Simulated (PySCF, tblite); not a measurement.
# C₆H₈BO₂ radical: geometry, infrared bands and EPR parameters

Wanted: the infrared bands and EPR parameters of C₆H₈BO₂ radical (`OB(O)[C@H]1[CH][C@H]2[C@@H]3[C@H]2[C@@H]31`), by calculation.

The runs use tblite 0.8.0 and PySCF 2.14.0, with density-fitted response routines of our own; the level of theory stands in each step. All values are computed, except where a source is named. Atoms are numbered from 0 throughout.

### 1 Starting geometry

17 atoms, charge 0, multiplicity 2; geometry from: force field or distance geometry start.

Bonds of the start (Å): O0–B1 1.47, B1–O2 1.48, B1–C3 1.59, C3–C4 1.57, C4–C5 1.53, C5–C6 1.51, C6–C7 1.51, C7–C8 1.51, C7–C3 1.53, C8–C5 1.51, C8–C6 1.51, O0–H9 0.98, O2–H10 0.98, C3–H11 1.10, C4–H12 1.11, C5–H13 1.10, C6–H14 1.12, C7–H15 1.11, C8–H16 1.12.

### 2 Optimising the geometry with GFN2-xTB

The job: settings as JSON, then the geometry in Å.

```
{"job": {"kind": "relax", "xc": "GFN2-xTB", "basis": "xTB"}, "charge": 0, "multiplicity": 2}
O      3.002500     1.073600    -0.329800
B      1.791100     0.512800     0.274200
O      1.801300     0.187400     1.714200
C      0.491500     0.261600    -0.610900
C      0.055700    -1.249100    -0.537100
C     -1.390100    -1.184700    -0.043900
C     -1.871100     0.156700    -0.533800
C     -0.716700     1.005400    -0.044400
C     -1.373000     0.004800     0.878400
H      3.510600     0.290300    -0.630400
H      2.102300    -0.749100     1.758700
H      0.678500     0.564100    -1.650700
H      0.082100    -1.704500    -1.546400
H     -2.095700    -2.013500     0.139000
H     -2.937100     0.483400    -0.429400
H     -0.891400     2.095000     0.060700
H     -2.247700     0.278100     1.521700
```

On the command line:

```
$ OMP_NUM_THREADS=1 python probes_run.py task.json out
```

The driver reads the jobs from task.json and runs them one after another.

Output:

```text
step      E/eV     max force
  0    -710.97907    3.028
  1    -711.65450    1.838
  2    -712.01608    1.362
  3    -712.16064    1.284
  4    -712.35817    0.858
  5    -712.45973    1.029
  6    -712.66375    1.118
  7    -712.77819    0.966
  8    -712.86953    0.636
  9    -712.92015    0.554
 10    -712.99303    0.930
 11    -713.08313    1.379
 12    -713.17887    0.992
 13    -713.27171    0.595
 14    -713.32221    0.855
 15    -713.34104    1.281
 16    -713.40932    0.624
 17    -713.47568    1.012
 18    -713.52756    0.854
 19    -713.58090    0.927
 20    -713.62630    0.609
 21    -713.65639    0.539
 22    -713.68905    0.413
 23    -713.72926    0.382
 24    -713.75293    0.330
 25    -713.76468    0.313
 26    -713.77686    0.255
 27    -713.78688    0.256
 28    -713.79784    0.264
 29    -713.80592    0.281
 30    -713.81328    0.197
 31    -713.81768    0.147
 32    -713.82114    0.160
 33    -713.82306    0.128
 34    -713.82498    0.134
 35    -713.82656    0.116
 36    -713.82810    0.099
 37    -713.82941    0.083
 38    -713.83053    0.093
 39    -713.83151    0.078
 40    -713.83248    0.073
 41    -713.83349    0.089
 42    -713.83463    0.112
 43    -713.83598    0.103
 44    -713.83760    0.102
 45    -713.83948    0.121
 46    -713.84140    0.111
 47    -713.84299    0.122
 48    -713.84396    0.077
 49    -713.84454    0.078
 50    -713.84497    0.047
 51    -713.84546    0.061
 52    -713.84594    0.060
 53    -713.84640    0.064
 54    -713.84676    0.046
 55    -713.84702    0.032
 56    -713.84721    0.033
 57    -713.84738    0.041
 58    -713.84758    0.042
 59    -713.84782    0.036
 60    -713.84806    0.036
 61    -713.84824    0.040
 62    -713.84841    0.052
 63    -713.84860    0.057
 64    -713.84882    0.045
 65    -713.84902    0.033
 66    -713.84916    0.029
 67    -713.84927    0.028
 68    -713.84938    0.029
 69    -713.84949    0.024
 70    -713.84957    0.023
 71    -713.84965    0.024
 72    -713.84975    0.028
 73    -713.84987    0.027
 74    -713.84997    0.021
 75    -713.85002    0.012
 76    -713.85004    0.010
```

Relaxation path: (not every step is listed)

```
step  energy from step 0 (eV)  largest force (eV/Å)
   0                   0.0000                3.0284
   1                  -0.6754                1.8380
   2                  -1.0370                1.3615
   3                  -1.1816                1.2844
   4                  -1.3791                0.8576
   5                  -1.4807                1.0291
   6                  -1.6847                1.1176
   7                  -1.7991                0.9661
   8                  -1.8905                0.6358
  14                  -2.3431                0.8551
  20                  -2.6472                0.6092
  26                  -2.7978                0.2552
  32                  -2.8421                0.1600
  38                  -2.8515                0.0927
  44                  -2.8585                0.1017
  50                  -2.8659                0.0471
  56                  -2.8681                0.0332
  62                  -2.8693                0.0521
  68                  -2.8703                0.0287
  71                  -2.8706                0.0236
  72                  -2.8707                0.0283
  73                  -2.8708                0.0275
  74                  -2.8709                0.0215
  75                  -2.8709                0.0117
  76                  -2.8710                0.0097
```

Distances of close pairs at the start and the end, largest changes first:

```
  bond  before (Å)  after (Å)  change (Å)
 B1–O2       1.476      1.353      -0.124
 O0–B1       1.465      1.356      -0.109
 C3–C4       1.574      1.491      -0.083
 C4–C5       1.529      1.449      -0.080
C8–H16       1.120      1.067      -0.053
C6–H14       1.120      1.068      -0.052
 C6–C8       1.505      1.461      -0.044
C4–H12       1.108      1.069      -0.038
```

The final coordinates are the input of the step that follows.

### 3 Vibrational analysis with GFN2-xTB

The job: settings as JSON, then the geometry in Å.

```
{"job": {"kind": "ir", "xc": "GFN2-xTB", "basis": "xTB"}, "charge": 0, "multiplicity": 2}
O      2.898738     0.501267    -0.551108
B      1.743997     0.271930     0.121624
O      1.688232     0.024324     1.450127
C      0.374195     0.264372    -0.722328
C     -0.191614    -1.110368    -0.837922
C     -1.489921    -1.073625    -0.196225
C     -2.113499     0.304064    -0.390279
C     -0.802430     0.941498    -0.020999
C     -1.504231    -0.012394     0.899635
H      3.716397     0.471800    -0.050969
H      2.516086    -0.000369     1.932229
H      0.559729     0.711327    -1.707418
H      0.311275    -1.973373    -1.219643
H     -2.112546    -1.953255    -0.117296
H     -3.059512     0.653908    -0.741134
H     -0.746685     1.994432     0.215626
H     -1.795208    -0.003507     1.926170
```

Output:

```text
mode    cm-1     km/mol
  1      17.4      1.36
  2      90.9      4.06
  3     132.4      7.59
  4     265.4      8.50
  5     277.4     15.80
  6     321.9      4.71
  7     454.7     16.61
  8     507.6     32.34
  9     518.1      6.00
 10     546.6     68.84
 11     603.7    296.28
 12     688.7      3.01
 13     729.8      1.71
 14     768.5     12.38
 15     788.9      7.93
 16     802.3      7.46
 17     855.9      6.30
 18     893.1      1.80
 19     912.5     30.26
 20     917.9    223.00
 21     932.2      0.33
 22     954.6     57.52
 23     964.2      1.30
 24    1007.3      6.18
 25    1035.8      2.18
 26    1046.9      2.95
 27    1055.7      0.34
 28    1083.0      3.22
 29    1148.3     33.70
 30    1173.9      2.48
 31    1185.3     31.60
 32    1223.6     20.03
 33    1245.2    198.01
 34    1267.4     17.09
 35    1281.9    438.18
 36    1287.3     21.15
 37    1455.1     17.33
 38    2872.2     56.95
 39    3068.5     77.67
 40    3071.2     35.53
 41    3165.7     39.80
 42    3179.1     36.75
 43    3181.7     29.88
 44    3581.3      3.45
 45    3589.9      1.21
```

Which atoms move in the most intense modes:

```
cm⁻¹  km/mol                                atoms
 547    68.8           H9 39 %, B1 22 %, H10 11 %
 604   296.3  B1 48 %, H9 17 %, H10 12 %, O0 11 %
 918   223.0                    H10 41 %, H9 33 %
 955    57.5  H9 27 %, O0 24 %, O2 21 %, H10 20 %
1245   198.0                     B1 53 %, C3 12 %
1282   438.2           B1 59 %, H11 15 %, O2 11 %
2872    57.0                             H11 93 %
3068    77.7                             H15 87 %
```

### 4 EPR parameters: B3LYP/pcH-1

Same as in step 3 but for these lines:

```diff
@@ -1,2 +1,2 @@
-{"job": {"kind": "ir", "xc": "GFN2-xTB", "basis": "xTB"}, "charge": 0, "multiplicity": 2}
+{"job": {"kind": "epr", "basis": "pcH-1"}, "charge": 0, "multiplicity": 2}
 O      2.898738     0.501267    -0.551108
```

With the program's defaults for keys left out, this is: UKS B3LYP, pcH-1 on B C H O, non-relativistic, mean-field spin-orbit, GIAO.

Output:

```text
UKS, coarse grid
  cycle   1  E = -408.55656450  |g| = 7.16e-01
  cycle   2  E = -408.36236823  |g| = 1.04e+00
  cycle   3  E = -408.74702603  |g| = 5.14e-02
  cycle   4  E = -408.74773640  |g| = 3.41e-02
  cycle   5  E = -408.74825541  |g| = 8.77e-03
  cycle   6  E = -408.74828795  |g| = 3.52e-03
  cycle   7  E = -408.74829282  |g| = 1.73e-03
  cycle   8  E = -408.74829431  |g| = 5.55e-04
UKS, final grid
  cycle   1  E = -408.74821343  |g| = 8.42e-04
  cycle   2  E = -408.74821302  |g| = 1.36e-03
  cycle   3  E = -408.74821371  |g| = 1.07e-04
  cycle   4  E = -408.74821371  |g| = 2.43e-05
E = -408.74821371 Eh   <S^2> = 0.7546 (exact 0.7500)
g shifts (ppm)      1          2          3
  rmc          -153       -153       -153
  gc              1         25         21
  oz_so         204        662        773
  total          52        534        641
hyperfine (MHz)  atom isotope    a_iso     a_fc   dipolar eigenvalues
    0   17O      -2.61      -2.61     -0.38      0.04      0.34
    1   11B      48.73      48.73     -3.51     -2.21      5.71
    2   17O      -0.58      -0.58     -1.95      0.66      1.29
    3   13C     -27.08     -27.08     -2.85      0.23      2.62
    4   13C      87.12      87.12    -76.46    -76.07    152.53
    5   13C     -37.87     -37.87     -2.21     -1.20      3.41
    6   13C      47.32      47.32     -8.41     -7.35     15.76
    7   13C      -2.40      -2.40     -1.75     -0.41      2.16
    8   13C      53.57      53.57     -8.65     -7.83     16.48
    9    1H       2.37       2.37     -1.01     -0.91      1.93
   10    1H       0.96       0.96     -1.60     -1.21      2.80
   11    1H      97.71      97.71     -5.12     -3.41      8.53
   12    1H     -61.69     -61.69    -37.55      1.19     36.36
   13    1H       0.99       0.99     -3.73     -2.77      6.50
   14    1H       7.94       7.94     -4.60     -1.75      6.35
   15    1H      -1.39      -1.39     -1.84     -1.07      2.91
   16    1H       9.26       9.26     -4.74     -1.73      6.48
```

Wall time 1.9 min (1 thread of Arm Neoverse V1, shared host); peak memory 0.96 GiB.

Principal g values 2.00237, 2.00285, 2.00296; g(iso) = 2.00273, against 2.00232 for a free electron.

Hyperfine couplings; where a row names several nuclei, a(iso) is their mean (it holds for fast rotation or exchange) and the dipolar term the largest among them:

```
 nuclei  isotope  a(iso) (MHz)  a(iso) (G, at g = 2.0023)  largest dipolar term (MHz)
    H11       1H          97.7                       34.9                         8.5
     C4      13C          87.1                       31.1                       152.5
    H12       1H         -61.7                      -22.0                       -37.5
     C8      13C          53.6                       19.1                        16.5
     B1      11B          48.7                       17.4                         5.7
     C6      13C          47.3                       16.9                        15.8
     C5      13C         -37.9                      -13.5                         3.4
     C3      13C         -27.1                       -9.7                        -2.8
    H16       1H           9.3                        3.3                         6.5
    H14       1H           7.9                        2.8                         6.4
     C7      13C          -2.4                       -0.9                         2.2
H9, H10       1H           1.7                        0.6                         2.8
 O0, O2      17O          -1.6                       -0.6                        -2.0
    H15       1H          -1.4                       -0.5                         2.9
```

Mulliken spin populations:

O0 0.00; B1 0.03; O2 0.00; C3 -0.07; C4 0.97; C5 -0.09; C6 0.07; C7 -0.01; C8 0.08; H9 0.00; H10 0.00; H11 0.04; H12 -0.04; H13 0.00; H14 0.00; H15 0.00; H16 0.00

In first order the couplings over 0.8 MHz of 1H, 11B give 768 distinct lines over 117.2 G, if the averaged nuclei exchange fast; the same motion can average rows kept apart here too.

The fields below are evaluated on a grid from the run's orbitals.

ELF in a plane through or near 4 of the atoms.

Ten even steps from ' ' (0.00) to '@' (0.95):
```
                                                        
                                                        
                                                        
                                                        
                                                        
                          ..::::                        
                          ::****..    ..                
                  ....    --**##--::----::..            
        ::--------::::==::++==++++**++##%%%%==          
      ..**%%####%%==::%%##%%@@::%%++****@@@@##..        
      ::##%%@@==##**==@@----##====##--##@@%%==          
        --++##++##++::##::::**::..**##**==::            
          ..++%%%%--  ..==****++....--::..              
            --**++..    ..::++##--                      
              ..          ..==**==..                    
                            ::==--..                    
                              ..                        
                                                        
                                                        
                                                        
```
The map spans 12.7 Å across and 9.6 Å up, centred on the molecule. Atoms in the plane (x, y in Å): O0 (-2.9, -0.5), C3 (-0.3, -0.4), C6 (2.1, 0.1), C7 (0.7, 0.7).

log10 of the density (e/Å³) in the same plane.

Values, 10 rows by 14 columns:
```
-4.0 -4.0 -4.0 -4.0 -4.0 -4.0 -4.0 -4.0 -4.0 -4.0 -4.0 -4.0 -4.0 -4.0
-4.0 -4.0 -4.0 -4.0 -4.0 -4.0 -4.0 -4.0 -4.0 -4.0 -4.0 -4.0 -4.0 -4.0
-4.0 -4.0 -4.0 -4.0 -3.5 -3.2 -2.8 -2.2 -2.3 -2.7 -3.2 -4.0 -4.0 -4.0
-4.0 -4.0 -3.7 -2.9 -2.1 -1.8 -1.7 -0.7 -0.9 -1.4 -1.8 -2.8 -4.0 -4.0
-4.0 -3.8 -2.0 -1.1 -0.8 -0.7 -0.7  0.1  0.2  0.0 -0.4 -1.8 -3.3 -4.0
-4.0 -3.4 -1.2  0.2  0.7 -0.2  0.5  0.1 -0.3  0.2 -0.3 -1.7 -3.3 -4.0
-4.0 -3.9 -2.1 -0.7 -0.4 -1.2 -0.4 -0.3 -1.0 -1.1 -1.6 -2.7 -4.0 -4.0
-4.0 -4.0 -3.7 -2.5 -2.2 -2.5 -1.7 -1.2 -1.6 -2.2 -2.9 -4.0 -4.0 -4.0
-4.0 -4.0 -4.0 -4.0 -4.0 -3.8 -2.8 -2.4 -2.7 -3.5 -4.0 -4.0 -4.0 -4.0
-4.0 -4.0 -4.0 -4.0 -4.0 -4.0 -4.0 -4.0 -4.0 -4.0 -4.0 -4.0 -4.0 -4.0
```
The map spans 12.7 Å across and 9.6 Å up, centred on the molecule. Atoms in the plane (x, y in Å): O0 (-2.9, -0.5), C3 (-0.3, -0.4), C6 (2.1, 0.1), C7 (0.7, 0.7).

On the surface of density 0.002 e/bohr³ the electrostatic potential runs from -1.47 V near O2 to 2.80 V near H10.

The spin density lies nearest to C4 59 %; H12 10 %.

### 5 Results

| quantity | value |
| --- | --- |
| strongest single infrared mode (GFN2-xTB) | 1282 cm⁻¹, 438 km/mol |
| zero-point energy (GFN2-xTB) | 80.3 kcal/mol |
| g(iso) (B3LYP) | 2.00273 |
| ⟨S²⟩ | 0.755 (exact 0.75) |
| largest a(iso) (averaged by class) | 1H on H11, 97.7 MHz |
| potential on the surface of density 0.002 e/bohr³, 1st and 99th percentile | -1.47 V and 2.80 V |

**Reading.** Relaxing lowered the energy by 2.871 eV in 76 steps; the close pair that moved most is B1–O2, from 1.476 to 1.353 Å. All 45 modes are real, so the xTB geometry is a minimum. The strongest single mode, at 1282 cm⁻¹, moves mainly B1. Unscaled tight-binding wavenumbers are off by several per cent, some by more. Its intensities can rank the bands wrongly. C4 carries the largest spin population, 0.97 e. The isotropic g lies 0.4 ppt above the free-electron value. These values are for one conformer; the search (at its own cheap level) found 1 more, at 0.36 kcal/mol, and measured spectra average over such forms.
